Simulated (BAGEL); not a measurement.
**C2H6BP (SMILES [BH3-][PH+]1C=C1): HF/STO-3G (density fitting with qzvpp-jkfit)**

What is the vertical ionisation energy of C2H6BP at HF/STO-3G (density fitting with qzvpp-jkfit)? 

Program for the calculation: BAGEL 1.2.2.

1 further run of the same task is left out (set aside as unsound or not needed). Runs told in other sessions of the task aren't counted.

### 1 The structure to begin with

The species is C2H6BP (10 atoms), meant as a singlet with charge 0. As SMILES, `[BH3-][PH+]1C=C1`. The shape is that of a GFN2-xTB optimisation.

Bond lengths: B1–P2 1.948 Å, P2–C3 1.818 Å, P2–C4 1.818 Å, C3–C4 1.317 Å, B1–H5 1.188 Å, B1–H6 1.188 Å, B1–H7 1.190 Å, P2–H8 1.412 Å, C3–H9 1.069 Å, C4–H10 1.069 Å. Some angles: B1–P2–C3 125.5°, B1–P2–C4 125.4°, C3–P2–C4 42.5°, P2–C3–C4 68.8°, P2–C4–C3 68.8°, B1–P2–H8 128.6°, C3–P2–H8 102.1°, C4–P2–H8 102.1°, P2–B1–H5 105.4°, P2–B1–H6 105.4°.

### 2 A single-point energy at HF/STO-3G (density fitting with qzvpp-jkfit)

hf.json reads:

```json
{ "bagel" : [

{
  "title" : "molecule",
  "basis" : "sto-3g",
  "df_basis" : "qzvpp-jkfit",
  "angstrom" : true,
  "geometry" : [
    { "atom" : "B", "xyz" : [      -1.410150,       0.298620,      -0.981690 ] },
    { "atom" : "P", "xyz" : [      -0.201260,      -0.441040,       0.354770 ] },
    { "atom" : "C", "xyz" : [       1.613220,      -0.453870,       0.243300 ] },
    { "atom" : "C", "xyz" : [       1.194860,       0.440750,       1.115080 ] },
    { "atom" : "H", "xyz" : [      -1.699660,      -0.613460,      -1.685080 ] },
    { "atom" : "H", "xyz" : [      -2.331380,       0.730200,      -0.368790 ] },
    { "atom" : "H", "xyz" : [      -0.730250,       1.125930,      -1.499920 ] },
    { "atom" : "H", "xyz" : [      -0.447540,      -1.468370,       1.291520 ] },
    { "atom" : "H", "xyz" : [       2.486970,      -0.838180,      -0.237680 ] },
    { "atom" : "H", "xyz" : [       1.525210,       1.219420,       1.768500 ] }
  ]
},

{ "title" : "hf" },

{ "title" : "print", "file" : "orbitals.molden", "orbitals" : true }

]}
```

Launch:

```bash
$ BAGEL_NUM_THREADS=1 BAGEL hf.json > hf.out
```

What it wrote:

```text
* using 1 threads per process

  ===============================================================
  ===============================================================

  *** Geometry ***

  { "atom" : "B", "xyz" : [     -2.664797,      0.564310,     -1.855125 ] },
  { "atom" : "P", "xyz" : [     -0.380326,     -0.833445,      0.670418 ] },
  { "atom" : "C", "xyz" : [      3.048544,     -0.857690,      0.459770 ] },
  { "atom" : "C", "xyz" : [      2.257958,      0.832897,      2.107196 ] },
  { "atom" : "H", "xyz" : [     -3.211892,     -1.159271,     -3.184340 ] },
  { "atom" : "H", "xyz" : [     -4.405670,      1.379878,     -0.696912 ] },
  { "atom" : "H", "xyz" : [     -1.379973,      2.127699,     -2.834438 ] },
  { "atom" : "H", "xyz" : [     -0.845728,     -2.774817,      2.440619 ] },
  { "atom" : "H", "xyz" : [      4.699692,     -1.583931,     -0.449150 ] },
  { "atom" : "H", "xyz" : [      2.882229,      2.304370,      3.341981 ] },

  Number of auxiliary basis functions:      461

  Since a DF basis is specified, we compute 2- and 3-index integrals:
    o Being stored without compression. Storage requirement is 0.003 GB

  Number of basis functions:       30
  Number of electrons      :       38

    * METHOD: MOLECULE                             0.14

  *** RHF ***

  === Nuclear Repulsion ===
   145.1382712418

      * DIIS with orbital gradients will be used.

  === RHF iteration (sto-3g) ===
      0       -439.40481536          0.00951451           0.02
      1       -439.44574913          0.00239187           0.02
      2       -439.44843800          0.00042842           0.02
      3       -439.44852426          0.00007126           0.02
      4       -439.44852637          0.00001807           0.02
      5       -439.44852654          0.00000361           0.01
      6       -439.44852655          0.00000108           0.02
      7       -439.44852655          0.00000055           0.02
      8       -439.44852655          0.00000011           0.02
      9       -439.44852655          0.00000003           0.02
     10       -439.44852655          0.00000001           0.02
    * SCF iteration converged.

    * Permanent dipole moment:
           (   -1.463005,     0.675533,    -1.392280) a.u.

    * METHOD: HF                                   0.25

    * METHOD: PRINT                                0.00

  ===============================================================
```

Wall time 0.56 s (1 thread of Arm Neoverse V2, shared host).

### 3 The doublet cation

job.json reads:

```json
{ "bagel" : [

{
  "title" : "molecule",
  "basis" : "sto-3g",
  "df_basis" : "qzvpp-jkfit",
  "angstrom" : true,
  "geometry" : [
    { "atom" : "B", "xyz" : [   -1.410150,    0.298620,   -0.981690 ] },
    { "atom" : "P", "xyz" : [   -0.201260,   -0.441040,    0.354770 ] },
    { "atom" : "C", "xyz" : [    1.613220,   -0.453870,    0.243300 ] },
    { "atom" : "C", "xyz" : [    1.194860,    0.440750,    1.115080 ] },
    { "atom" : "H", "xyz" : [   -1.699660,   -0.613460,   -1.685080 ] },
    { "atom" : "H", "xyz" : [   -2.331380,    0.730200,   -0.368790 ] },
    { "atom" : "H", "xyz" : [   -0.730250,    1.125930,   -1.499920 ] },
    { "atom" : "H", "xyz" : [   -0.447540,   -1.468370,    1.291520 ] },
    { "atom" : "H", "xyz" : [    2.486970,   -0.838180,   -0.237680 ] },
    { "atom" : "H", "xyz" : [    1.525210,    1.219420,    1.768500 ] }
  ]
},
{
  "title" : "uhf",
  "charge" : 1,
  "nopen" : 1
},
{
  "title" : "print",
  "file" : "orbitals.molden",
  "orbitals" : true
}

]}
```

Launch:

```bash
$ BAGEL_NUM_THREADS=1 BAGEL job.json > job.out
```

What it wrote:

```text
* using 1 threads per process

  ===============================================================
  ===============================================================

  *** Geometry ***

  { "atom" : "B", "xyz" : [     -2.664797,      0.564310,     -1.855125 ] },
  { "atom" : "P", "xyz" : [     -0.380326,     -0.833445,      0.670418 ] },
  { "atom" : "C", "xyz" : [      3.048544,     -0.857690,      0.459770 ] },
  { "atom" : "C", "xyz" : [      2.257958,      0.832897,      2.107196 ] },
  { "atom" : "H", "xyz" : [     -3.211892,     -1.159271,     -3.184340 ] },
  { "atom" : "H", "xyz" : [     -4.405670,      1.379878,     -0.696912 ] },
  { "atom" : "H", "xyz" : [     -1.379973,      2.127699,     -2.834438 ] },
  { "atom" : "H", "xyz" : [     -0.845728,     -2.774817,      2.440619 ] },
  { "atom" : "H", "xyz" : [      4.699692,     -1.583931,     -0.449150 ] },
  { "atom" : "H", "xyz" : [      2.882229,      2.304370,      3.341981 ] },

  Number of auxiliary basis functions:      461

  Since a DF basis is specified, we compute 2- and 3-index integrals:
    o Being stored without compression. Storage requirement is 0.003 GB

  Number of basis functions:       30
  Number of electrons      :       38

    * METHOD: MOLECULE                             0.14

  *** Open-shell HF ***

  === Nuclear Repulsion ===
   145.1382712418

      * DIIS with orbital gradients will be used.

  === UHF iteration (sto-3g) ===
      0       -439.04102822          0.02956988           0.03
      1       -439.13019919          0.00849464           0.03
      2       -439.13728800          0.00426090           0.03
      3       -439.13897945          0.00140232           0.03
      4       -439.13969840          0.00077104           0.03
      5       -439.14007863          0.00041525           0.03
      6       -439.14025319          0.00016578           0.03
      7       -439.14028580          0.00011610           0.03
      8       -439.14030363          0.00007685           0.03
      9       -439.14031149          0.00005146           0.03
     10       -439.14031476          0.00002347           0.03
     11       -439.14031555          0.00000959           0.03
     12       -439.14031574          0.00000445           0.03
     13       -439.14031580          0.00000204           0.03
     14       -439.14031583          0.00000120           0.03
     15       -439.14031584          0.00000069           0.04
     16       -439.14031584          0.00000055           0.03
     17       -439.14031584          0.00000037           0.03
     18       -439.14031584          0.00000026           0.04
     19       -439.14031584          0.00000017           0.03
     20       -439.14031584          0.00000013           0.03
     21       -439.14031584          0.00000010           0.04
     22       -439.14031584          0.00000008           0.03
     23       -439.14031584          0.00000006           0.03
     24       -439.14031584          0.00000005           0.03
     25       -439.14031584          0.00000003           0.04
     26       -439.14031584          0.00000002           0.03
     27       -439.14031584          0.00000001           0.04
     28       -439.14031584          0.00000001           0.03
    * SCF iteration converged.

    * S^2 (UHF) is 0.7652

    * Permanent dipole moment:
           (   -2.184329,     0.701734,    -1.765713) a.u.

    * METHOD: UHF                                  1.02

    * METHOD: PRINT                                0.00

  ===============================================================
```

Run time: 1.3 s. Hardware: 1 thread of Arm Neoverse V2, shared host.

### 4 Results

At HF/STO-3G (density fitting with qzvpp-jkfit):

| quantity | value |
| --- | --- |
| singlet C2H6BP: total energy | -439.44853 Eh |
| singlet C2H6BP: dipole moment | 5.41 D |
| singlet C2H6BP: HOMO energy | -9.12 eV |
| singlet C2H6BP: LUMO energy | 7.23 eV |
| singlet C2H6BP: HOMO–LUMO gap | 16.34 eV |
| doublet cation: total energy | -439.14032 Eh |
| doublet cation: ⟨S²⟩ | 0.765 |
| vertical ionisation energy (to the doublet cation) | 8.387 eV |

What this shows: Removing an electron at fixed nuclei costs 8.39 eV (809 kJ/mol). −ε(HOMO) before ionisation, 9.12 eV, is 0.73 eV above this ionisation energy. In a minimal basis such a difference can be off by several eV, whatever the method.
